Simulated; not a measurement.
# Ba2HfC2: what a guessed cell relaxes into

Aim: relax a trial structure of Ba2HfC2 and see where it ends.

Program: an electronic-structure code. Level of theory: DFT PBE, scalar-relativistic, plane waves, PAW. These are calculated values, not measurements.

1 further run of the same task is left out (it didn't finish).

### Step 1. The structure to begin with

Symmetry: P-3m1, No. 164, trigonal system. The conventional cell has a = 5.377 Å, b = 5.377 Å, c = 4.983 Å, α = 90.00°, β = 90.00°, γ = 120.00°. Ba (site symmetry 3m) is surrounded by 6 C at 3.15 to 3.55 Å and 3 Hf at 3.39 Å. Around Hf (site symmetry -3m) lie 2 C at 1.90 Å. C (site symmetry 3m) is surrounded by 1 C at 1.19 Å and 1 Hf at 1.90 Å.

Coordinates:

```xyz
5
Lattice="5.3766 0.0000 0.0000 -2.6883 4.6563 0.0000 0.0000 0.0000 4.9830" Properties=species:S:1:pos:R:3 pbc="T T T"
Ba    0.0000    3.1042    1.3624
Ba    2.6883    1.5521    3.6206
Hf    0.0000    0.0000    0.0000
C     0.0000    0.0000    3.0879
C     0.0000    0.0000    1.8951
```

Recipe of the guess: species swapped into a database cell of Cs2PdC2 (P-3m1, No. 164), with Ba on the Cs sites and Hf on the Pd sites. Lengths come from tabulated atomic sizes and are only a guess.

### Step 2. The guess as it stands, on a coarse mesh

input.yaml

```yaml
crystal:
  lattice:
    - [5.3765999, 0.0, 0.0]
    - [-2.68829995, 4.6562721, 0.0]
    - [0.0, 0.0, 4.98297837]
  atoms:
    - { symbol: Ba, position: [0.33333333, 0.66666667, 0.27340299] }
    - { symbol: Ba, position: [0.66666667, 0.33333333, 0.72659701] }
    - { symbol: Hf, position: [0.0, 0.0, 0.0] }
    - { symbol: C, position: [0.0, 0.0, 0.61968797] }
    - { symbol: C, position: [0.0, 0.0, 0.38031203] }
basis:
  ecutwfc: 420
kpoints:
  mp_grid: { grid: [6, 6, 4] }
hamiltonian:
  xc: pbe
scf:
  occupations: { method: gaussian, width: 0.1 }
  lower_state_search: "off"
output:
  forces: true
  stress: true
  eigenvalues: true
```

The run is started by

```console
dft run input.yaml --threads 1 --pin off --max-ram 2560MiB --backend cpu --events-out ev --progress --plain --runs-dir out
```

The program printed, shortened:

```text
[...]
SCF converged after 9 iterations
Free energy (F): -28117.541108 eV
[...]
E sigma→0 (E₀):  -28117.525696 eV
Entropy (-TS):   -0.030826 eV (-6.165 meV/atom)
Fermi energy:    10.778027 eV
[...]
--- Forces (eV/Å), atoms counted from 1 ---
  atom   1  Ba    -0.00000000    -0.00000000     1.01803328
  atom   2  Ba     0.00000000     0.00000000    -1.01803328
  atom   3  Hf     0.00000000    -0.00000000     0.00000000
  atom   4  C     -0.00000000     0.00000000     4.32808355
  atom   5  C     -0.00000000    -0.00000000    -4.32808355
[...]
--- Stress (GPa, compression-positive) ---
        3.190919       0.000000       0.000000
       -0.000000       3.190919      -0.000000
        0.000000      -0.000000      58.304710
  P = ⅓ Tr σ = 21.5622 GPa (215.622 kbar)
--- Band table (eV; the first three rows and the last of 24) ---
[...]
```

Wall time 15 s (1 thread of Arm Neoverse N1, shared host); peak memory 0.41 GiB.

From the probe: pressure 21.6 GPa, largest force 4.33 eV/Å, gap on this mesh none (metal). A cheap, loose relaxation comes first.

### Step 3. A loose first relaxation

Changes to input.yaml since step 2:

```diff
@@ -24 +24,6 @@
   eigenvalues: true
+relax:
+  adjacent_minimum: "off"
+  f_tol: 0.04
+  max_steps: 70
+  cell: { stress_tol: 0.4 }
```

The run is started by

```console
dft run input.yaml --threads 1 --pin off --max-ram 2560MiB --backend cpu --events-out ev --progress --plain --runs-dir out
```

The program printed:

```text
Warning: RAYON_NUM_THREADS=1 ignored (pool sized by the plan → 1); use --threads N
Engine: dft, aarch64-unknown-linux-gnu
Pseudopotentials: kind: paw
Pseudopotential: Ba, paw, valence charge 10, recommended cutoff 420 eV (normal), Ba.paw
Pseudopotential: Hf, paw, valence charge 26, recommended cutoff 420 eV (normal), Hf.paw
Pseudopotential: C, paw, valence charge 4, recommended cutoff 420 eV (normal), C.paw
Functional definition: PBE
  parameter kappa = 0.804
  parameter beta = 0.06672455060314922
  exchange = pbe_x(kappa = kappa, mu = beta*pi^2/3)
  correlation = pbe_c(beta = beta)
Crystal: 5 atoms, lattice volume = 124.748 Å³
Basis set: ecut = 420 eV, 2435 PW (Γ), exchange–correlation on 72×72×72 points (8 copies of the dense FFT grid, shifted against one another)
Bands: 33, of which v1, the nominal top of the filled ones, is band 27 counted from 1 (26 counted from 0)
Symmetry: 12 space group operations
Space group: P-3m1 (ITA 164), of the structure as read, at distance tolerance 5.0e-5 Å
k-points: 24 of 144
Non-local potential: Ba, projectors of the file, l = 0: 3, l = 1: 2, l = 2: 2, l = 3: 2
Non-local potential: Hf, projectors of the file, l = 0: 3, l = 1: 2, l = 2: 2, l = 3: 3
Non-local potential: C, projectors of the file, l = 0: 2, l = 1: 2, l = 2: 1
PAW form: soft (Blöchl's): semilocal exchange-correlation on the pseudo side does not see the compensation charge
PAW one-centre angular grid: Ba, 194 points (default); XC on 64 Gauss nodes
PAW one-centre angular grid: Hf, 590 points (default); XC on 64 Gauss nodes
PAW one-centre angular grid: C, 110 points (default); XC on 64 Gauss nodes
Initial density: superposition of atomic densities (neutral atoms: chi_scale 0, normalization atom), corrected by the library's trained network
Initial wavefunctions: pseudopotential atomic-orbital guess
Functional: x = pbe(κ = 0.804, μ = 0.2195149727645171), c = pbe(β = 0.06672455060314922)
SCF iter   1: F=—  HF=-28117.563333 eV  |F-HF|=—  |Δ(HF+E_count)|=         —  Δρ=7.78e-3  dr2=7.92e-2  ethr=1.77e-3  ⟨swp⟩=7.2  Hψ=3624  notcnv=0
preconditioner: auto → Kerker (q_TF=auto, 2.373 Å⁻¹)  [metal: Δε(μ)=0.016 eV  Ē_g=10.821 eV  σ=0.100 eV  W_gap=0.09  n_scr=26 (ndim 8)  ℏωp=21.5 eV  f_vac=0.000  D(μ)=6.46/eV (n_scr^D=70)]
SCF iter   2: F=—  HF=-28117.547720 eV  |F-HF|=—  |Δ(HF+E_count)|=   1.56e-2  Δρ=4.39e-3  dr2=3.33e-2  ethr=1.47e-4  ⟨swp⟩=1.6  Hψ=999  notcnv=0
SCF iter   3: F=—  HF=-28117.543335 eV  |F-HF|=—  |Δ(HF+E_count)|=   4.38e-3  Δρ=1.26e-3  dr2=3.01e-3  ethr=6.16e-5  ⟨swp⟩=2.1  Hψ=1305  notcnv=0  defer=2
SCF iter   4: F=—  HF=-28117.541122 eV  |F-HF|=—  |Δ(HF+E_count)|=   2.21e-3  Δρ=8.73e-4  dr2=1.16e-3  ethr=5.58e-6  ⟨swp⟩=2.0  Hψ=1436  notcnv=0  defer=2
SCF iter   5: F=—  HF=-28117.541148 eV  |F-HF|=—  |Δ(HF+E_count)|=   2.59e-5  Δρ=2.59e-4  dr2=1.81e-4  ethr=2.15e-6  ⟨swp⟩=2.7  Hψ=1449  notcnv=0  defer=2
SCF iter   6: F=—  HF=-28117.541165 eV  |F-HF|=—  |Δ(HF+E_count)|=   1.69e-5  Δρ=6.96e-5  dr2=9.20e-6  ethr=3.35e-7  ⟨swp⟩=2.0  Hψ=928  notcnv=0  defer=2
SCF iter   7: F=—  HF=-28117.541108 eV  |F-HF|=—  |Δ(HF+E_count)|=   5.68e-5  Δρ=2.33e-5  dr2=1.02e-6  ethr=1.70e-8  ⟨swp⟩=2.0  Hψ=1440  notcnv=0  defer=3
SCF iter   8: F=—  HF=-28117.541108 eV  |F-HF|=—  |Δ(HF+E_count)|=   1.30e-7  Δρ=6.90e-6  dr2=9.24e-8  ethr=1.85e-10  ⟨swp⟩=5.9  Hψ=3965  notcnv=0
SCF iter   9: F=-28117.541108 eV  HF=-28117.541108 eV  |F-HF|=1.65e-9  |Δ(HF+E_count)|=   2.23e-8  Δρ=2.66e-6  dr2=1.21e-8  ethr=1.71e-10  ⟨swp⟩=4.2  Hψ=2895  notcnv=0
SCF 1 converged in 9 iterations: F = -28117.541108 eV  dr2 = 1.21e-8
relax step   1: F+E_penalty+E_count = -28117.54110840 eV  Δ(F+E_penalty+E_count) = +0.000e0 eV  max|allowed force component| = 4.328e0 eV/Å  Δτ_max = 0.0000 Å  P = +21.562 GPa  Ω = 124.748 Å³  (9 SCF iters, dr2 threshold 1.00e-7 eV, accepted)
Crystal: 5 atoms, lattice volume = 131.842 Å³
Basis set: ecut = 420 eV, 2591 PW (Γ), exchange–correlation on 72×72×72 points (8 copies of the dense FFT grid, shifted against one another)
Initial density: handed on by an earlier stage of this run
Initial wavefunctions: those handed on with the density
iter 1 solved again at ethr=6.17e-4 eV; its pass at ethr=3.10e-3 eV (dr2=3.33e-1 eV) is discarded
SCF iter   1: F=—  HF=-28119.442646 eV  |F-HF|=—  |Δ(HF+E_count)|=         —  Δρ=1.32e-2  dr2=3.36e-1  ethr=6.17e-4  ⟨swp⟩=1.6  Hψ=4504  notcnv=0
preconditioner: auto → Kerker (q_TF=auto, 2.351 Å⁻¹)  [metal: Δε(μ)=0.043 eV  Ē_g=10.765 eV  σ=0.100 eV  W_gap=0.24  n_scr=26 (ndim 8)  ℏωp=21.0 eV  f_vac=0.000  D(μ)=5.51/eV (n_scr^D=46)]
SCF iter   2: F=—  HF=-28119.372417 eV  |F-HF|=—  |Δ(HF+E_count)|=   7.02e-2  Δρ=5.53e-3  dr2=4.97e-2  ethr=6.17e-4  ⟨swp⟩=2.3  Hψ=1135  notcnv=0
SCF iter   3: F=—  HF=-28119.359685 eV  |F-HF|=—  |Δ(HF+E_count)|=   1.27e-2  Δρ=1.26e-3  dr2=2.51e-3  ethr=9.20e-5  ⟨swp⟩=2.0  Hψ=1511  notcnv=0  defer=1
SCF iter   4: F=—  HF=-28119.359613 eV  |F-HF|=—  |Δ(HF+E_count)|=   7.16e-5  Δρ=5.30e-4  dr2=5.41e-4  ethr=4.65e-6  ⟨swp⟩=2.0  Hψ=1454  notcnv=0  defer=1
SCF iter   5: F=—  HF=-28119.359108 eV  |F-HF|=—  |Δ(HF+E_count)|=   5.05e-4  Δρ=2.64e-4  dr2=1.45e-4  ethr=1.00e-6  ⟨swp⟩=2.4  Hψ=1449  notcnv=0  defer=1
SCF iter   6: F=—  HF=-28119.359051 eV  |F-HF|=—  |Δ(HF+E_count)|=   5.67e-5  Δρ=5.66e-5  dr2=1.20e-5  ethr=2.68e-7  ⟨swp⟩=2.0  Hψ=1441  notcnv=0  defer=1
SCF iter   7: F=—  HF=-28119.359052 eV  |F-HF|=—  |Δ(HF+E_count)|=   9.18e-7  Δρ=2.98e-5  dr2=1.43e-6  ethr=2.22e-8  ⟨swp⟩=2.2  Hψ=1446  notcnv=0  defer=1
SCF iter   8: F=-28119.359053 eV  HF=-28119.359053 eV  |F-HF|=5.85e-9  |Δ(HF+E_count)|=   5.87e-7  Δρ=6.39e-6  dr2=9.32e-8  ethr=9.26e-10  ⟨swp⟩=9.1  Hψ=4446  notcnv=0
SCF 2 converged in 8 iterations: F = -28119.359053 eV  dr2 = 9.32e-8
relax step   2: F+E_penalty+E_count = -28119.35905293 eV  Δ(F+E_penalty+E_count) = -1.818e0 eV  max|allowed force component| = 1.111e0 eV/Å  Δτ_max = 0.0464 Å  P = +11.669 GPa  Ω = 131.842 Å³  energy of the carried Pulay correction = -4.498e-3 eV  (8 SCF iters, dr2 threshold 5.00e-7 eV, accepted)
Crystal: 5 atoms, lattice volume = 138.676 Å³
Basis set: ecut = 420 eV, 2689 PW (Γ), exchange–correlation on 72×72×72 points (8 copies of the dense FFT grid, shifted against one another)
iter 1 solved again at ethr=9.92e-4 eV; its pass at ethr=3.10e-3 eV (dr2=5.36e-1 eV) is discarded
SCF iter   1: F=—  HF=-28120.567256 eV  |F-HF|=—  |Δ(HF+E_count)|=         —  Δρ=1.19e-2  dr2=5.36e-1  ethr=9.92e-4  ⟨swp⟩=1.8  Hψ=5107  notcnv=0
preconditioner: auto → Kerker (q_TF=auto, 2.331 Å⁻¹)  [metal: Δε(μ)=0.009 eV  Ē_g=10.904 eV  σ=0.100 eV  W_gap=0.05  n_scr=28 (ndim 8)  ℏωp=20.4 eV  f_vac=0.000  D(μ)=4.38/eV (n_scr^D=28)]
SCF iter   2: F=—  HF=-28120.483297 eV  |F-HF|=—  |Δ(HF+E_count)|=   8.40e-2  Δρ=6.35e-3  dr2=1.68e-1  ethr=9.92e-4  ⟨swp⟩=2.7  Hψ=1116  notcnv=0
SCF iter   3: F=—  HF=-28120.451087 eV  |F-HF|=—  |Δ(HF+E_count)|=   3.22e-2  Δρ=1.94e-3  dr2=1.19e-2  ethr=3.11e-4  ⟨swp⟩=2.5  Hψ=1565  notcnv=0  defer=2
SCF iter   4: F=—  HF=-28120.442222 eV  |F-HF|=—  |Δ(HF+E_count)|=   8.86e-3  Δρ=1.24e-3  dr2=5.55e-3  ethr=2.20e-5  ⟨swp⟩=2.4  Hψ=1512  notcnv=0  defer=2
SCF iter   5: F=—  HF=-28120.441331 eV  |F-HF|=—  |Δ(HF+E_count)|=   8.91e-4  Δρ=5.09e-4  dr2=1.61e-3  ethr=1.03e-5  ⟨swp⟩=2.4  Hψ=1381  notcnv=0  defer=2
SCF iter   6: F=—  HF=-28120.441103 eV  |F-HF|=—  |Δ(HF+E_count)|=   2.28e-4  Δρ=1.67e-4  dr2=7.06e-5  ethr=2.97e-6  ⟨swp⟩=2.8  Hψ=1373  notcnv=0  defer=2
SCF iter   7: F=—  HF=-28120.441046 eV  |F-HF|=—  |Δ(HF+E_count)|=   5.67e-5  Δρ=7.71e-5  dr2=9.77e-6  ethr=1.31e-7  ⟨swp⟩=2.8  Hψ=1509  notcnv=0  defer=2
SCF iter   8: F=—  HF=-28120.441049 eV  |F-HF|=—  |Δ(HF+E_count)|=   2.35e-6  Δρ=2.06e-5  dr2=7.36e-7  ethr=1.81e-8  ⟨swp⟩=2.6  Hψ=1451  notcnv=0  defer=2
SCF iter   9: F=-28120.441049 eV  HF=-28120.441049 eV  |F-HF|=4.14e-8  |Δ(HF+E_count)|=   2.76e-7  Δρ=7.64e-6  dr2=1.27e-7  ethr=9.26e-10  ⟨swp⟩=10.0  Hψ=4674  notcnv=0
SCF 3 converged in 9 iterations: F = -28120.441049 eV  dr2 = 1.27e-7
relax step   3: F+E_penalty+E_count = -28120.44104905 eV  Δ(F+E_penalty+E_count) = -1.082e0 eV  max|allowed force component| = 4.595e-1 eV/Å  Δτ_max = 0.1727 Å  P = +3.568 GPa  Ω = 138.676 Å³  energy of the carried Pulay correction = -8.602e-3 eV  (9 SCF iters, dr2 threshold 5.00e-7 eV, accepted)
[... from here on, the SCF cycles and remarks between the steps are left out ...]
relax step   4: F+E_penalty+E_count = -28120.74710775 eV  Δ(F+E_penalty+E_count) = -3.061e-1 eV  max|allowed force component| = 2.526e-1 eV/Å  Δτ_max = 0.1930 Å  P = +0.414 GPa  Ω = 136.068 Å³  energy of the carried Pulay correction = -7.061e-3 eV  (10 SCF iters, dr2 threshold 5.00e-7 eV, accepted)
relax step   5: F+E_penalty+E_count = -28120.76174259 eV  Δ(F+E_penalty+E_count) = -1.463e-2 eV  max|allowed force component| = 4.007e-2 eV/Å  Δτ_max = 0.0091 Å  P = +0.323 GPa  Ω = 134.073 Å³  energy of the carried Pulay correction = -5.862e-3 eV  (7 SCF iters, dr2 threshold 5.00e-7 eV, accepted)
relax step   6: F+E_penalty+E_count = -28120.76287225 eV  Δ(F+E_penalty+E_count) = -1.130e-3 eV  max|allowed force component| = 6.818e-2 eV/Å  Δτ_max = 0.0175 Å  P = +0.074 GPa  Ω = 134.611 Å³  energy of the carried Pulay correction = -6.187e-3 eV  (8 SCF iters, dr2 threshold 5.00e-7 eV, accepted)
relax step   7: F+E_penalty+E_count = -28120.76292588 eV  Δ(F+E_penalty+E_count) = -5.364e-5 eV  max|allowed force component| = 2.040e-2 eV/Å  Δτ_max = 0.0027 Å  P = -0.010 GPa  Ω = 134.756 Å³  energy of the carried Pulay correction = -6.274e-3 eV  (5 SCF iters, dr2 threshold 2.91e-7 eV, accepted)
relax step   8: F+E_penalty+E_count = -28120.78463525 eV  Δ(F+E_penalty+E_count) = -2.171e-2 eV  max|allowed force component| = 9.587e-2 eV/Å  Δτ_max = 0.0000 Å  P = +0.143 GPa  Ω = 134.756 Å³  stress off target by 3.51e-1 GPa  SCF on the basis re-selected at this cell (its energy is not comparable with the rows above)  (7 SCF iters)
relax step   9: F+E_penalty+E_count = -28120.78474871 eV  Δ(F+E_penalty+E_count) = -1.135e-4 eV  max|allowed force component| = 9.826e-3 eV/Å  Δτ_max = 0.0009 Å  P = +0.173 GPa  Ω = 134.756 Å³  (4 SCF iters, dr2 threshold 5.00e-7 eV, accepted)
relax step  10: F+E_penalty+E_count = -28120.78492790 eV  Δ(F+E_penalty+E_count) = -1.792e-4 eV  max|allowed force component| = 5.039e-3 eV/Å  Δτ_max = 0.0021 Å  P = -0.016 GPa  Ω = 135.014 Å³  energy of the carried Pulay correction = -1.492e-4 eV  (6 SCF iters, dr2 threshold 4.74e-7 eV, accepted)
iter 1 solved again at ethr=3.43e-7 eV; its pass at ethr=3.10e-3 eV (dr2=1.85e-4 eV) is discarded
SCF iter   1: F=—  HF=-28120.785087 eV  |F-HF|=—  |Δ(HF+E_count)|=         —  Δρ=7.91e-6  dr2=3.96e-8  ethr=3.43e-7  ⟨swp⟩=3.2  Hψ=5884  notcnv=0
eigensolver tolerance schedule: the retry pair's looser diagonalisation over-reported the residual by 4677.58 of it (diagonalisation noise at 1.07 of the residual, at the tolerance the schedule requests for it); recorded, not acted on — ethr = c·dr2/N_el stays at c = 1.0e-1
preconditioner: auto → Kerker (q_TF=auto, 2.342 Å⁻¹)  [metal: Δε(μ)=0.023 eV  Ē_g=11.170 eV  σ=0.100 eV  W_gap=0.13  n_scr=22 (ndim 8)  ℏωp=20.7 eV  f_vac=0.000  D(μ)=5.12/eV (n_scr^D=40)]
SCF iter   2: F=—  HF=-28120.785106 eV  |F-HF|=—  |Δ(HF+E_count)|=   1.91e-5  Δρ=5.09e-6  dr2=1.98e-8  ethr=7.34e-11  ⟨swp⟩=4.0  Hψ=2177  notcnv=0
SCF iter   3: F=—  HF=-28120.785106 eV  |F-HF|=—  |Δ(HF+E_count)|=   1.23e-8  Δρ=1.37e-6  dr2=7.18e-9  ethr=3.66e-11  ⟨swp⟩=2.0  Hψ=1444  notcnv=0
SCF iter   4: F=-28120.785106 eV  HF=-28120.785106 eV  |F-HF|=4.47e-10  |Δ(HF+E_count)|=  8.91e-10  Δρ=1.15e-6  dr2=1.39e-9  ethr=5.93e-12  ⟨swp⟩=6.8  Hψ=3543  notcnv=0
SCF 11 converged in 4 iterations: F = -28120.785106 eV  dr2 = 1.39e-9
relax step  11: F+E_penalty+E_count = -28120.78510561 eV  Δ(F+E_penalty+E_count) = -1.777e-4 eV  max|allowed force component| = 4.782e-3 eV/Å  Δτ_max = 0.0000 Å  P = -0.015 GPa  Ω = 135.014 Å³  stress off target by 4.08e-2 GPa  SCF on the basis re-selected at this cell (its energy is not comparable with the rows above)  (4 SCF iters)
basis re-selected at this cell: Δ(F+E_penalty+E_count) = -1.777e-4 eV, ΔP = +0.000 GPa vs the last step (what re-selecting the basis moved, of the pressure what is left beyond the Pulay correction that the steps carried, after the strain that the cell walked since its last selection, with what the two solves' SCF thresholds leave and, on support functions, any second-order correction that the steps lacked; it is no measure of the basis error at this ecutwfc). This SCF's stress stands 4.08e-2 GPa from its target on what of the cell is left free (relax.cell.stress_tol is 4.00e-1 GPa) and its largest allowed force component is 4.78e-3 eV/Å (relax.f_tol is 4.00e-2 eV/Å): within both
SCF converged after 4 iterations
Free energy (F): -28120.785106 eV
Harris-Foulkes:  -28120.785106 eV  (|F-HF|=4.47e-10)
Internal energy: -28120.759526 eV  (E = F + TS)
E sigma→0 (E₀):  -28120.772316 eV
Entropy (-TS):   -0.025580 eV (-5.116 meV/atom)
Fermi energy:    9.711708 eV
--- Per-component energies (eV) ---
  E_band       = -302.592450
  E_kinetic    = 933.653759
  E_local      = -8584.684613  (includes V_loc(G=0)·N_el)
  E_nonlocal   = -1074.954019
  E_hartree    = 3869.308383
  E_xc         = -730.401809
  E_vxc        = -654.001483  (∫ρ·V_xc dr)
  E_paw        = -17576.903318  (= ΣΔE_a)
  E_vpaw       = 1338.776409  (= ΣTr[D̂ρ^β])
  E_aug_tail   = 0.000008  (compensation charges beyond the density's cutoff)
  E_ewald      = -4956.777917
  E_smearing   = -0.025580  (= −TS)
  E_closure    = -0.000000  (closes the sum)
  Σ components = -28120.785106   (vs F -28120.785106, Δ=0.00e0)
--- Forces (eV/Å), atoms counted from 1 ---
  atom   1  Ba    -0.00000000    -0.00000000    -0.00104455
  atom   2  Ba     0.00000000     0.00000000     0.00104455
  atom   3  Hf     0.00000000     0.00000000     0.00000000
  atom   4  C      0.00000000    -0.00000000    -0.00478243
  atom   5  C      0.00000000     0.00000000     0.00478243
  max |Σ_I F_I| component: 1.06e-30 eV/Å
--- Stress (GPa, compression-positive) ---
       -0.002636       0.000000      -0.000000
        0.000000      -0.002636       0.000000
       -0.000000       0.000000      -0.040842
  P = ⅓ Tr σ = -0.0154 GPa (-0.154 kbar)
--- Band table (eV; the first three rows and the last of 24) ---
  k-point 0: bands = ["-52.6874", "-21.5271", "-21.5271", "-21.0218", "-18.6439", "-18.2680", "-4.4637", "-4.1860", "-4.1860", "-3.7428", "-3.5198", "-3.3854", "-3.3854", "-2.8546", "-2.8531", "-2.6288", "-2.6288", "-2.4936", "-2.4936", "-2.4838", "3.9227", "4.5763", "5.8785", "5.8785", "7.5492", "8.5538", "8.5538", "10.0439", "10.0439", "10.8858", "13.0458", "13.0458", "13.1552"]
  k-point 1: bands = ["-52.6874", "-21.5271", "-21.5271", "-21.0227", "-18.6395", "-18.2717", "-4.4267", "-4.1762", "-4.1762", "-3.7072", "-3.5571", "-3.3957", "-3.3957", "-2.8546", "-2.8531", "-2.6296", "-2.6296", "-2.4940", "-2.4940", "-2.4714", "2.7430", "5.7123", "5.7123", "5.9901", "7.8457", "8.9842", "8.9842", "10.0402", "10.0402", "11.2187", "12.2237", "12.2237", "12.6895"]
  k-point 2: bands = ["-52.6874", "-21.5270", "-21.5270", "-21.0236", "-18.6349", "-18.2754", "-4.3899", "-4.1662", "-4.1662", "-3.6512", "-3.6120", "-3.4064", "-3.4064", "-2.8546", "-2.8532", "-2.6304", "-2.6304", "-2.4944", "-2.4944", "-2.4563", "2.1628", "5.5731", "5.5731", "6.9284", "8.0780", "9.5358", "9.5358", "9.8931", "9.8931", "11.7516", "11.8878", "11.9931", "11.9931"]
  k-point 23: bands = ["-52.6874", "-21.5287", "-21.5287", "-21.0212", "-18.4534", "-18.4534", "-5.2144", "-4.2940", "-4.2940", "-3.2657", "-3.2657", "-3.2657", "-3.1785", "-2.8544", "-2.8541", "-2.6318", "-2.6318", "-2.4944", "-2.4944", "-2.4446", "2.3315", "5.9095", "5.9095", "7.1579", "9.1373", "9.3412", "9.3412", "10.5023", "10.5023", "11.6249", "11.6249", "12.0387", "12.0387"]
--- Relaxed structure (9 steps of the walk, 9 accepted, 2 SCFs on fresh bases) ---
  F+E_penalty+E_count = -28120.78510561 eV   max|allowed force component| = 4.782e-3 eV/Å   (the final SCF, on the basis selected at the relaxed cell)
  cell:  # Å, volume = 135.0140 Å³
    - [5.227797572928029, 0.0, 0.0]
    - [-2.6138987864640146, 4.527405503998305, 6.692868203442412e-33]
    - [0.0, 7.162471775053097e-33, 5.7044082563066665]
  atoms:
    - { symbol: Ba, position: [0.3333333333333333, 0.6666666666666666, 0.35079558816449036] }
    - { symbol: Ba, position: [0.6666666666666666, 0.3333333333333333, 0.6492044118355095] }
    - { symbol: Hf, position: [-5.864285528099966e-35, -1.8182071120288355e-35, 4.351623033376741e-21] }
    - { symbol: C, position: [-8.523493090841156e-35, -4.430048702815281e-34, 0.6185043391157572] }
    - { symbol: C, position: [1.0041715194568034e-34, 5.014287765353454e-34, 0.3814956608842427] }
```

Wall time 2.9 min (1 thread of Arm Neoverse N1, shared host); peak memory 0.44 GiB.

Step by step:

```
step  energy from step 1 (eV/cell)  largest force component (eV/Å)  pressure (GPa)  volume (Å³)
   1                        0.0000                          4.3281           21.56       124.75
   2                       -1.8179                          1.1108           11.67       131.84
   3                       -2.8999                          0.4595            3.57       138.68
   4                       -3.2060                          0.2526            0.41       136.07
   5                       -3.2206                          0.0401            0.32       134.07
   6                       -3.2218                          0.0682            0.07       134.61
   7                       -3.2218                          0.0204           -0.01       134.76
   8                       -3.2435                          0.0959            0.14       134.76
   9                       -3.2436                          0.0098            0.17       134.76
  10                       -3.2438                          0.0050           -0.02       135.01
  11                       -3.2440                          0.0048           -0.02       135.01
```

Step 1 is the start. Steps 8, 11 each repeat the geometry before them on a plane-wave basis chosen anew, so the energy can jump there without any move.

|  | before | after | change |
| --- | --- | --- | --- |
| a (Å) | 5.377 | 5.228 | -2.8 % |
| b (Å) | 5.377 | 5.228 | -2.8 % |
| c (Å) | 4.983 | 5.704 | +14.5 % |
| volume (Å³/atom) | 24.95 | 27.00 | +8.2 % |
| shortest distance (Å) | 1.193 | 1.352 | +13.3 % |
| space group (0.01 Å) | P-3m1 | P-3m1 | same |

Forces and stress were held to the start's 12 operations: a distortion of lower symmetry was not tested.

(Continued in part 2 of 2.)
